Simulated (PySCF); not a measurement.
# How the numerical set-up moves the result for PBr (triplet), part 3 of 4

PySCF 2.14.0; each run moves one setting of the base script, with the edits that it forces. The steps go on from the part before.

## Step 5: Density fitting def2-universal-jkfit

Edit 3 changes density fitting: none → def2-universal-jkfit.

The input, input.py:

```python
from pyscf import gto, scf, mcscf

mol = gto.M(
    atom='P 0 0 0; Br 0 0 2.289',
    basis='crenbl',
    ecp={'P': 'crenbl', 'Br': 'crenbl'},
    charge=0,
    spin=2,
    verbose=4,
)
mf = scf.ROHF(mol)
mf = mf.density_fit(auxbasis='def2-universal-jkfit')
mf.kernel()
mc = mcscf.CASSCF(mf, 8, 6)
mc.kernel()
mc.analyze()
mf.dip_moment()
print('orbital energies (hartree):', mf.mo_energy[..., max(0, mol.nelec[1]-3):mol.nelec[0]+3].round(4))
```

Command:

```sh
$ OMP_NUM_THREADS=1 python input.py
```

Output:

```text
[... 36 set-up lines left out, the same as in an earlier log ...]
auxbasis = def2-universal-jkfit
init E= -132.387035030621
  HOMO = -0.214176608800328  LUMO = -0.0626575538928495  gap/eV = 4.12304
cycle= 1 E= -159.32401180707  delta_E= -26.9  |g|= 1.14  |ddm|= 4.18
  HOMO = -0.251476775636074  LUMO = 0.0121886084714316  gap/eV = 7.17470
cycle= 2 E= -159.405902888073  delta_E= -0.0819  |g|= 0.302  |ddm|= 0.581
  HOMO = -0.184271994064221  LUMO = 0.0576531284020558  gap/eV = 6.58312
cycle= 3 E= -159.412947853234  delta_E= -0.00704  |g|= 0.0475  |ddm|= 0.118
  HOMO = -0.189195289759175  LUMO = 0.0588098666287622  gap/eV = 6.74856
cycle= 4 E= -159.413438726139  delta_E= -0.000491  |g|= 0.01  |ddm|= 0.044
  HOMO = -0.185662254338887  LUMO = 0.0590536859350679  gap/eV = 6.65906
cycle= 5 E= -159.413497941144  delta_E= -5.92e-05  |g|= 0.00427  |ddm|= 0.0161
  HOMO = -0.186400521105018  LUMO = 0.0587382655638118  gap/eV = 6.67057
cycle= 6 E= -159.413512456026  delta_E= -1.45e-05  |g|= 0.000969  |ddm|= 0.00719
  HOMO = -0.185942364856975  LUMO = 0.0589400394833364  gap/eV = 6.66359
cycle= 7 E= -159.413513526476  delta_E= -1.07e-06  |g|= 0.000202  |ddm|= 0.00239
  HOMO = -0.185977653169594  LUMO = 0.0589042715048578  gap/eV = 6.66358
cycle= 8 E= -159.413513559899  delta_E= -3.34e-08  |g|= 2.57e-05  |ddm|= 0.000429
  HOMO = -0.185980751297161  LUMO = 0.0589034575071228  gap/eV = 6.66364
cycle= 9 E= -159.413513560362  delta_E= -4.63e-10  |g|= 2.06e-06  |ddm|= 3.77e-05
  HOMO = -0.185979398650335  LUMO = 0.0589040108240684  gap/eV = 6.66362
Extra cycle  E= -159.413513560364  delta_E= -1.9e-12  |g|= 8.11e-07  |ddm|= 4.45e-06
converged SCF energy = -159.413513560364

******** <class 'pyscf.mcscf.df.DFCASSCF'> ********
CAS (4e+2e, 8o), ncore = 8, nvir = 32
max_cycle_macro = 50
max_cycle_micro = 4
conv_tol = 1e-07
conv_tol_grad = None
orbital rotation max_stepsize = 0.02
orbital rotation threshold for CI restart = 0.01
augmented hessian ah_max_cycle = 30
augmented hessian ah_conv_tol = 1e-12
augmented hessian ah_linear dependence = 1e-14
augmented hessian ah_level shift = 1e-08
augmented hessian ah_start_tol = 2.5
augmented hessian ah_start_cycle = 3
augmented hessian ah_grad_trust_region = 3
kf_trust_region = 3
kf_interval = 4
ci_response_space = 4
ci_grad_trust_region = 3
with_dep4 0
natorb = False
canonicalization = True
sorting_mo_energy = False
ao2mo_level = 2
internal_rotation = False
******** <class 'pyscf.fci.direct_spin1.FCISolver'> ********
max. cycles = 50
conv_tol = 1e-08
davidson only = False
linear dependence = 1e-12
level shift = 0.001
max iter space = 12
nroots = 1
pspace_size = 400
spin = None
DFCASCI/DFCASSCF: density fitting for JK matrix and 2e integral transformation
CASCI E = -159.415082650833  S^2 = 2.0000000
Set conv_tol_grad to 0.000316228
macro iter   1 ( 21 JK    4 micro), CASSCF E = -159.415736563602  dE = -6.53912768e-04  S^2 = 2.0000000
               |grad[o]|=0.00459  |grad[c]|=0.00572  |ddm|=0.00232  |maxRot[o]|=0.295
macro iter   2 ( 21 JK    4 micro), CASSCF E = -159.417106435383  dE = -1.36987178e-03  S^2 = 2.0000000
               |grad[o]|=0.0036  |grad[c]|=0.014  |ddm|=0.00372  |maxRot[o]|=0.195
macro iter   3 ( 21 JK    4 micro), CASSCF E = -159.419130856127  dE = -2.02442074e-03  S^2 = 2.0000000
               |grad[o]|=0.00835  |grad[c]|=0.0369  |ddm|=0.0202  |maxRot[o]|=0.128
macro iter   4 ( 21 JK    4 micro), CASSCF E = -159.421491750010  dE = -2.36089388e-03  S^2 = 2.0000000
               |grad[o]|=0.0111  |grad[c]|=0.0401  |ddm|=0.0293  |maxRot[o]|=0.159
macro iter   5 ( 21 JK    4 micro), CASSCF E = -159.424034030394  dE = -2.54228038e-03  S^2 = 2.0000000
               |grad[o]|=0.0132  |grad[c]|=0.0347  |ddm|=0.0265  |maxRot[o]|=0.152
macro iter   6 ( 21 JK    4 micro), CASSCF E = -159.428173679404  dE = -4.13964901e-03  S^2 = 2.0000000
               |grad[o]|=0.0141  |grad[c]|=0.0199  |ddm|=0.0144  |maxRot[o]|=0.197
macro iter   7 ( 21 JK    4 micro), CASSCF E = -159.432897708684  dE = -4.72402928e-03  S^2 = 2.0000000
               |grad[o]|=0.0145  |grad[c]|=0.0158  |ddm|=0.0132  |maxRot[o]|=0.226
macro iter   8 ( 21 JK    4 micro), CASSCF E = -159.438095971442  dE = -5.19826276e-03  S^2 = 2.0000000
               |grad[o]|=0.0139  |grad[c]|=0.0151  |ddm|=0.0115  |maxRot[o]|=0.291
macro iter   9 ( 21 JK    4 micro), CASSCF E = -159.441620952091  dE = -3.52498065e-03  S^2 = 2.0000000
               |grad[o]|=0.0114  |grad[c]|=0.0128  |ddm|=0.0112  |maxRot[o]|=0.247
macro iter  10 ( 21 JK    4 micro), CASSCF E = -159.443287447029  dE = -1.66649494e-03  S^2 = 2.0000000
               |grad[o]|=0.00751  |grad[c]|=0.00825  |ddm|=0.0105  |maxRot[o]|=0.304
macro iter  11 ( 20 JK    4 micro), CASSCF E = -159.443813880225  dE = -5.26433195e-04  S^2 = 2.0000000
               |grad[o]|=0.00441  |grad[c]|=0.00503  |ddm|=0.00959  |maxRot[o]|=0.218
macro iter  12 ( 21 JK    4 micro), CASSCF E = -159.443862651707  dE = -4.87714829e-05  S^2 = 2.0000000
               |grad[o]|=0.0021  |grad[c]|=0.00144  |ddm|=0.00302  |maxRot[o]|=0.0309
macro iter  13 ( 20 JK    4 micro), CASSCF E = -159.443843797902  dE =  1.88538057e-05  S^2 = 2.0000000
               |grad[o]|=0.000577  |grad[c]|=0.00307  |ddm|=0.00255  |maxRot[o]|=0.108
macro iter  14 ( 17 JK    4 micro), CASSCF E = -159.443876900177  dE = -3.31022752e-05  S^2 = 2.0000000
               |grad[o]|=0.00136  |grad[c]|=0.000839  |ddm|=0.00235  |maxRot[o]|=0.0419
macro iter  15 ( 12 JK    2 micro), CASSCF E = -159.443879290052  dE = -2.38987525e-06  S^2 = 2.0000000
               |grad[o]|=0.000386  |grad[c]|=0.000609  |ddm|=0.000635  |maxRot[o]|=0.0116
macro iter  16 (  6 JK    1 micro), CASSCF E = -159.443879433670  dE = -1.43617712e-07  S^2 = 2.0000000
               |grad[o]|=9.61e-05  |grad[c]|=0.000268  |ddm|=8.63e-05  |maxRot[o]|=0.0028
macro iter  17 (  6 JK    1 micro), CASSCF E = -159.443879523453  dE = -8.97833559e-08  S^2 = 2.0000000
               |grad[o]|=3.08e-05  |grad[c]|=0.000219  |ddm|=6.16e-05  |maxRot[o]|=0.00231
1-step CASSCF converged in  17 macro (312 JK  60 micro) steps
CASSCF canonicalization
Density matrix diagonal elements [1.98288480e+00 1.94435388e+00 1.00692499e+00 9.99229645e-01
 5.02104679e-02 4.22123256e-03 1.03632591e-02 1.81172888e-03]
CASSCF energy = -159.443879523453
CASCI E = -159.443879523453  E(CI) = -7.12365768982693  S^2 = 2.0000000
Natural occ [1.98786009e+00 1.94291922e+00 1.00588132e+00 9.98365152e-01
 5.61791664e-02 5.70339163e-03 1.66042631e-03 1.43122612e-03]
Natural orbital (expansion on meta-Lowdin AOs) in CAS space

WARN: Weak orthogonality for localized orbitals 1.041924181454619e-09

               #1        #2        #3        #4        #5
0 P 3s           0.00372   0.03109   0.00000   0.00000   0.03545
0 P 4s          -0.00046   0.01644  -0.00002  -0.00000  -0.04600
0 P 5s           0.00232   0.08505   0.00014   0.00001   0.11204
0 P 6s          -0.00137  -0.04897  -0.00015  -0.00001  -0.10190
0 P 3px         -0.01044  -0.00004  -0.05673  -0.18993   0.00014
0 P 3py         -0.00001   0.12226  -0.00005  -0.00001  -0.19235
0 P 3pz         -0.31284  -0.00081  -0.88503   0.27197  -0.00006
0 P 4px         -0.06964  -0.00030  -0.27172  -0.91424  -0.00005
0 P 4py          0.00169   0.59246  -0.00034  -0.00003  -0.70878
0 P 4pz          0.05211   0.00015  -0.13112   0.03849   0.00148
0 P 5px         -0.02013  -0.00009   0.01352   0.04020  -0.00050
0 P 5py         -0.00174   0.00379   0.00002  -0.00000  -0.22476
0 P 5pz          0.08255   0.00024   0.13189  -0.04122   0.00077
0 P 6px          0.01994   0.00008   0.01533   0.05503   0.00028
0 P 6py         -0.00106  -0.06255   0.00005   0.00000  -0.08092
0 P 6pz         -0.03308  -0.00009  -0.02859   0.00922  -0.00027
1 Br 4s          0.01680   0.01975  -0.00037   0.00001   0.00960
1 Br 5s          0.00294  -0.00131  -0.00030  -0.00001  -0.11387
1 Br 6s         -0.01157   0.04979   0.00009  -0.00002  -0.17298
1 Br 4px         0.00030  -0.03179   0.00007   0.00000  -0.02998
1 Br 4py         0.21712   0.00039  -0.06913   0.01654   0.00041
1 Br 4pz         0.06393   0.00018  -0.01935  -0.04979   0.00012
1 Br 5px         0.00010   0.16879  -0.00086  -0.00004   0.28538
1 Br 5py         0.87467   0.00147  -0.30502   0.07610   0.00005
1 Br 5pz         0.26207   0.00070  -0.07057  -0.17955   0.00003
1 Br 6px        -0.00400   0.76601   0.00007  -0.00002   0.50106
1 Br 6py         0.01317  -0.00004  -0.01222   0.00463  -0.00119
1 Br 6pz        -0.01176  -0.00002  -0.02225  -0.07271   0.00034
1 Br 3dxy       -0.00088  -0.00005   0.00001   0.00000  -0.00001
1 Br 3dyz        0.00051  -0.00009   0.00078   0.00283  -0.00000
1 Br 3dz^2       0.00029   0.00174  -0.00002  -0.00000  -0.00480
1 Br 3dxz        0.00181  -0.00031   0.00259  -0.00085  -0.00000
1 Br 3dx2-y2    -0.00140  -0.00008   0.00002  -0.00000  -0.00002
1 Br 4dxy       -0.00000  -0.00000   0.00000   0.00000  -0.00015
1 Br 4dyz       -0.00057  -0.00000  -0.00169  -0.00570  -0.00006
1 Br 4dz^2       0.00004  -0.00520   0.00002   0.00000   0.01622
1 Br 4dxz       -0.00079  -0.00001  -0.00202   0.00062  -0.00020
1 Br 4dx2-y2    -0.00001  -0.00000   0.00001  -0.00000  -0.00024
1 Br 5dxy        0.00000   0.00000  -0.00000  -0.00000   0.00016
1 Br 5dyz        0.00061   0.00000   0.00172   0.00579   0.00007
1 Br 5dz^2      -0.00004   0.00549  -0.00002  -0.00000  -0.01648
1 Br 5dxz        0.00093   0.00001   0.00215  -0.00066   0.00021
1 Br 5dx2-y2     0.00000   0.00000  -0.00001   0.00000   0.00026
1 Br 6dxy       -0.00001  -0.00000   0.00001   0.00000  -0.00022
1 Br 6dyz       -0.00079  -0.00001  -0.00188  -0.00636  -0.00009
1 Br 6dz^2       0.00004  -0.00680   0.00002   0.00000   0.01795
1 Br 6dxz       -0.00159  -0.00002  -0.00284   0.00087  -0.00029
1 Br 6dx2-y2    -0.00001  -0.00001   0.00001  -0.00000  -0.00035
               #6        #7        #8
0 P 3s           0.00030   0.00002   0.00959
0 P 4s           0.00176   0.00023  -0.09133
0 P 5s          -0.00297  -0.00017  -0.05503
0 P 6s           0.00238   0.00016   0.07065
0 P 3px         -0.01560  -0.22599  -0.00969
0 P 3py          0.00146  -0.00003   0.09782
0 P 3pz          0.01672  -0.00905   0.00200
0 P 4px         -0.02112   0.01453   0.00153
0 P 4py          0.00322   0.00014  -0.01402
0 P 4pz         -0.19813   0.27924  -0.09755
0 P 5px          0.04894   0.75849   0.03172
0 P 5py          0.00394  -0.00018   0.35105
0 P 5pz         -0.08105   0.13501  -0.04725
0 P 6px         -0.02903  -0.44614  -0.01885
0 P 6py          0.00219  -0.00010   0.20138
0 P 6pz          0.03330  -0.04240   0.01388
1 Br 4s         -0.00432  -0.00015   0.01306
1 Br 5s         -0.02242  -0.00083   0.26010
1 Br 6s         -0.01318  -0.00044   0.06043
1 Br 4px         0.00015   0.00004  -0.08457
1 Br 4py         0.26535  -0.01872  -0.00434
1 Br 4pz         0.07731   0.07625  -0.00072
1 Br 5px        -0.00460  -0.00037   0.82854
1 Br 5py        -0.02567  -0.02962   0.01232
1 Br 5pz        -0.00741   0.07678   0.00391
1 Br 6px        -0.00022   0.00003  -0.16843
1 Br 6py        -0.89603   0.05557   0.01684
1 Br 6pz         0.26074   0.24242  -0.00294
1 Br 3dxy       -0.00001  -0.00000   0.00000
1 Br 3dyz        0.00059  -0.00189  -0.00012
1 Br 3dz^2       0.00008   0.00000   0.00533
1 Br 3dxz        0.00198   0.00072  -0.00036
1 Br 3dx2-y2    -0.00001  -0.00000   0.00000
1 Br 4dxy       -0.00094  -0.00017   0.00121
1 Br 4dyz        0.00137   0.01855   0.00012
1 Br 4dz^2       0.00057   0.00002  -0.02672
1 Br 4dxz        0.00488  -0.00630  -0.00013
1 Br 4dx2-y2    -0.00149   0.00004   0.00194
1 Br 5dxy        0.00102   0.00018  -0.00131
1 Br 5dyz       -0.00150  -0.01960  -0.00011
1 Br 5dz^2      -0.00062  -0.00003   0.02775
1 Br 5dxz       -0.00531   0.00666   0.00020
1 Br 5dx2-y2     0.00161  -0.00005  -0.00210
1 Br 6dxy       -0.00140  -0.00024   0.00177
1 Br 6dyz        0.00202   0.02479   0.00005
1 Br 6dz^2       0.00090   0.00004  -0.03313
1 Br 6dxz        0.00714  -0.00843  -0.00055
1 Br 6dx2-y2    -0.00221   0.00006   0.00284
<mo_coeff-mcscf|mo_coeff-hf>  1      1        0.99973824
<mo_coeff-mcscf|mo_coeff-hf>  2      3        0.98991048
<mo_coeff-mcscf|mo_coeff-hf>  3      2        0.98991139
<mo_coeff-mcscf|mo_coeff-hf>  4      4       -0.46670484
<mo_coeff-mcscf|mo_coeff-hf>  4      5        0.88441306
<mo_coeff-mcscf|mo_coeff-hf>  5      4        0.88418726
<mo_coeff-mcscf|mo_coeff-hf>  5      5        0.46658535
<mo_coeff-mcscf|mo_coeff-hf>  6      6        0.98795676
<mo_coeff-mcscf|mo_coeff-hf>  7      7        0.98781478
<mo_coeff-mcscf|mo_coeff-hf>  8      10      -0.97390154
<mo_coeff-mcscf|mo_coeff-hf>  9      9        0.94174908
<mo_coeff-mcscf|mo_coeff-hf>  10     8        0.94667456
<mo_coeff-mcscf|mo_coeff-hf>  11     11       0.99996066
<mo_coeff-mcscf|mo_coeff-hf>  12     12       0.99985155
<mo_coeff-mcscf|mo_coeff-hf>  13     13       0.85071634
<mo_coeff-mcscf|mo_coeff-hf>  13     20      -0.40693121
<mo_coeff-mcscf|mo_coeff-hf>  14     19      -0.68881158
<mo_coeff-mcscf|mo_coeff-hf>  14     20       0.53941099
<mo_coeff-mcscf|mo_coeff-hf>  15     13      -0.41757966
<mo_coeff-mcscf|mo_coeff-hf>  15     19      -0.48988881
<mo_coeff-mcscf|mo_coeff-hf>  15     20      -0.59798661
<mo_coeff-mcscf|mo_coeff-hf>  16     16       0.93264219
<mo_coeff-mcscf|mo_coeff-hf>  17     14       0.97170441
<mo_coeff-mcscf|mo_coeff-hf>  18     15       0.95572377
<mo_coeff-mcscf|mo_coeff-hf>  19     17       0.89719874
<mo_coeff-mcscf|mo_coeff-hf>  20     18       0.94884197
<mo_coeff-mcscf|mo_coeff-hf>  21     21       0.98359448
<mo_coeff-mcscf|mo_coeff-hf>  22     23       0.95378240
<mo_coeff-mcscf|mo_coeff-hf>  23     22       0.95322721
<mo_coeff-mcscf|mo_coeff-hf>  24     24       0.95234863
<mo_coeff-mcscf|mo_coeff-hf>  25     26       0.96943091
<mo_coeff-mcscf|mo_coeff-hf>  26     25       0.92392478
<mo_coeff-mcscf|mo_coeff-hf>  27     28       0.98989843
<mo_coeff-mcscf|mo_coeff-hf>  28     27       0.98815522
<mo_coeff-mcscf|mo_coeff-hf>  29     29       0.99790627
<mo_coeff-mcscf|mo_coeff-hf>  30     30       0.99997921
<mo_coeff-mcscf|mo_coeff-hf>  31     31       0.68438590
<mo_coeff-mcscf|mo_coeff-hf>  31     32       0.72876010
<mo_coeff-mcscf|mo_coeff-hf>  32     31       0.72895561
<mo_coeff-mcscf|mo_coeff-hf>  32     32      -0.68455905
<mo_coeff-mcscf|mo_coeff-hf>  33     33       0.99962044
<mo_coeff-mcscf|mo_coeff-hf>  34     34       0.69635750
<mo_coeff-mcscf|mo_coeff-hf>  34     35       0.71766229
<mo_coeff-mcscf|mo_coeff-hf>  35     34       0.71767791
<mo_coeff-mcscf|mo_coeff-hf>  35     35      -0.69637379
<mo_coeff-mcscf|mo_coeff-hf>  36     36       0.99898684
<mo_coeff-mcscf|mo_coeff-hf>  37     37       0.86140196
<mo_coeff-mcscf|mo_coeff-hf>  37     38      -0.50792375
<mo_coeff-mcscf|mo_coeff-hf>  38     37       0.50741909
<mo_coeff-mcscf|mo_coeff-hf>  38     38       0.86055171
<mo_coeff-mcscf|mo_coeff-hf>  39     39       0.99999611
<mo_coeff-mcscf|mo_coeff-hf>  40     40       0.92222009
<mo_coeff-mcscf|mo_coeff-hf>  41     41       0.92222042
<mo_coeff-mcscf|mo_coeff-hf>  42     42       0.99999997
<mo_coeff-mcscf|mo_coeff-hf>  43     43       0.92465150
<mo_coeff-mcscf|mo_coeff-hf>  44     44       0.92465147
<mo_coeff-mcscf|mo_coeff-hf>  45     45       0.93067787
<mo_coeff-mcscf|mo_coeff-hf>  46     46       0.93402588
<mo_coeff-mcscf|mo_coeff-hf>  47     47       0.99641533
<mo_coeff-mcscf|mo_coeff-hf>  48     48       1.00000000
** Largest CI components **
  [alpha occ-orbitals] [beta occ-orbitals]            CI coefficient
  [0 1 2 3]            [0 1]                           0.978256109948
  [0 2 3 4]            [0 4]                          -0.113368241851

WARN: Weak orthogonality for localized orbitals 1.041924181454619e-09

 ** Mulliken pop on meta-lowdin orthogonal AOs  **
 ** Mulliken pop  **
pop of  0 P 3s            1.63409
pop of  0 P 4s            0.03845
pop of  0 P 5s            0.28561
pop of  0 P 6s            0.03126
pop of  0 P 3px           0.04076
pop of  0 P 3py           0.03125
pop of  0 P 3pz           1.06767
pop of  0 P 4px           0.98498
pop of  0 P 4py           0.73938
pop of  0 P 4pz           0.02514
pop of  0 P 5px           0.01332
pop of  0 P 5py           0.01658
pop of  0 P 5pz           0.03374
pop of  0 P 6px           0.01259
pop of  0 P 6py           0.01408
pop of  0 P 6pz           0.00326
pop of  1 Br 4s           1.29752
pop of  1 Br 5s           0.04284
pop of  1 Br 6s           0.60009
pop of  1 Br 4px          0.00350
pop of  1 Br 4py          0.10763
pop of  1 Br 4pz          0.11034
pop of  1 Br 5px          0.06393
pop of  1 Br 5py          1.75696
pop of  1 Br 5pz          1.82909
pop of  1 Br 6px          1.20185
pop of  1 Br 6py          0.00514
pop of  1 Br 6pz          0.00878
pop of  1 Br 3dxy         1.99997
pop of  1 Br 3dyz         1.99993
pop of  1 Br 3dz^2        1.99976
pop of  1 Br 3dxz         1.99993
pop of  1 Br 3dx2-y2      1.99997
pop of  1 Br 4dxy         0.00001
pop of  1 Br 4dyz         0.00005
pop of  1 Br 4dz^2        0.00009
pop of  1 Br 4dxz         0.00001
pop of  1 Br 4dx2-y2      0.00001
pop of  1 Br 5dxy         0.00003
pop of  1 Br 5dyz         0.00007
pop of  1 Br 5dz^2        0.00011
pop of  1 Br 5dxz         0.00003
pop of  1 Br 5dx2-y2      0.00003
pop of  1 Br 6dxy         0.00000
pop of  1 Br 6dyz         0.00006
pop of  1 Br 6dz^2        0.00014
pop of  1 Br 6dxz         0.00002
pop of  1 Br 6dx2-y2      0.00000
 ** Mulliken atomic charges  **
charge of    0P =      0.02785
charge of    1Br =     -0.02785
Mulliken spin population analysis on meta-Lowdin AOs:

WARN: Weak orthogonality for localized orbitals 1.041924181454619e-09

 ** Mulliken pop on meta-lowdin orthogonal AOs  **
 ** Mulliken pop  **
pop of  0 P 3s           -0.00018
pop of  0 P 4s            0.00012
pop of  0 P 5s           -0.00163
pop of  0 P 6s           -0.00085
pop of  0 P 3px           0.03917
pop of  0 P 3py           0.00444
pop of  0 P 3pz           0.84979
pop of  0 P 4px           0.90520
pop of  0 P 4py           0.07541
pop of  0 P 4pz           0.01863
pop of  0 P 5px           0.00272
pop of  0 P 5py           0.00049
pop of  0 P 5pz           0.01871
pop of  0 P 6px           0.00358
pop of  0 P 6py          -0.00099
pop of  0 P 6pz           0.00087
pop of  1 Br 4s          -0.00003
pop of  1 Br 5s           0.00006
pop of  1 Br 6s           0.00169
pop of  1 Br 4px         -0.00013
pop of  1 Br 4py          0.00653
pop of  1 Br 4pz          0.00297
pop of  1 Br 5px         -0.00631
pop of  1 Br 5py          0.10165
pop of  1 Br 5pz          0.03736
pop of  1 Br 6px         -0.06587
pop of  1 Br 6py          0.00060
pop of  1 Br 6pz          0.00577
pop of  1 Br 3dxy         0.00000
pop of  1 Br 3dyz         0.00001
pop of  1 Br 3dz^2        0.00000
pop of  1 Br 3dxz         0.00001
pop of  1 Br 3dx2-y2      0.00000
pop of  1 Br 4dxy         0.00000
pop of  1 Br 4dyz         0.00004
pop of  1 Br 4dz^2        0.00002
pop of  1 Br 4dxz         0.00000
pop of  1 Br 4dx2-y2      0.00000
pop of  1 Br 5dxy         0.00000
pop of  1 Br 5dyz         0.00004
pop of  1 Br 5dz^2        0.00002
pop of  1 Br 5dxz         0.00000
pop of  1 Br 5dx2-y2      0.00000
pop of  1 Br 6dxy         0.00000
pop of  1 Br 6dyz         0.00004
pop of  1 Br 6dz^2        0.00003
pop of  1 Br 6dxz         0.00001
pop of  1 Br 6dx2-y2      0.00000
 ** Mulliken atomic charges  **
charge of    0P =      3.08453
charge of    1Br =     16.91547
spop of 0 P 3s         -0.00018
spop of 0 P 4s          0.00012
spop of 0 P 5s         -0.00163
spop of 0 P 6s         -0.00085
spop of 0 P 3px         0.03917
spop of 0 P 3py         0.00444
spop of 0 P 3pz         0.84979
spop of 0 P 4px         0.90520
spop of 0 P 4py         0.07541
spop of 0 P 4pz         0.01863
spop of 0 P 5px         0.00272
spop of 0 P 5py         0.00049
spop of 0 P 5pz         0.01871
spop of 0 P 6px         0.00358
spop of 0 P 6py        -0.00099
spop of 0 P 6pz         0.00087
spop of 1 Br 4s        -0.00003
spop of 1 Br 5s         0.00006
spop of 1 Br 6s         0.00169
spop of 1 Br 4px       -0.00013
spop of 1 Br 4py        0.00653
spop of 1 Br 4pz        0.00297
spop of 1 Br 5px       -0.00631
spop of 1 Br 5py        0.10165
spop of 1 Br 5pz        0.03736
spop of 1 Br 6px       -0.06587
spop of 1 Br 6py        0.00060
spop of 1 Br 6pz        0.00577
spop of 1 Br 3dxy       0.00000
spop of 1 Br 3dyz       0.00001
spop of 1 Br 3dz^2      0.00000
spop of 1 Br 3dxz       0.00001
spop of 1 Br 3dx2-y2    0.00000
spop of 1 Br 4dxy       0.00000
spop of 1 Br 4dyz       0.00004
spop of 1 Br 4dz^2      0.00002
spop of 1 Br 4dxz       0.00000
spop of 1 Br 4dx2-y2    0.00000
spop of 1 Br 5dxy       0.00000
spop of 1 Br 5dyz       0.00004
spop of 1 Br 5dz^2      0.00002
spop of 1 Br 5dxz       0.00000
spop of 1 Br 5dx2-y2    0.00000
spop of 1 Br 6dxy       0.00000
spop of 1 Br 6dyz       0.00004
spop of 1 Br 6dz^2      0.00003
spop of 1 Br 6dxz       0.00001
spop of 1 Br 6dx2-y2    0.00000
Mulliken atomic spins:
spin of  0P =      1.91547
spin of  1Br =      0.08453
Dipole moment(X, Y, Z, Debye):  0.00000,  0.00000, -2.22334
orbital energies (hartree): [-0.4499 -0.441  -0.441  -0.186  -0.186   0.0589  0.4394  0.5866]
```

Wall time 6.5 s (1 thread of AMD EPYC 9R45, shared host).

Result: E(SCF) = -159.413514 Eh (+0.0022 eV from the base), 9 cycles, E(CAS) − E(SCF) = -0.03037 Eh, μ = 2.22 D (of the SCF density).

Natural occupations of the active orbitals: 1.99, 1.94, 1.01, 1.00, 0.06, 0.01, 0.00, 0.00. All lie within 0.1 of a whole number.

[end of part 3 of 4]
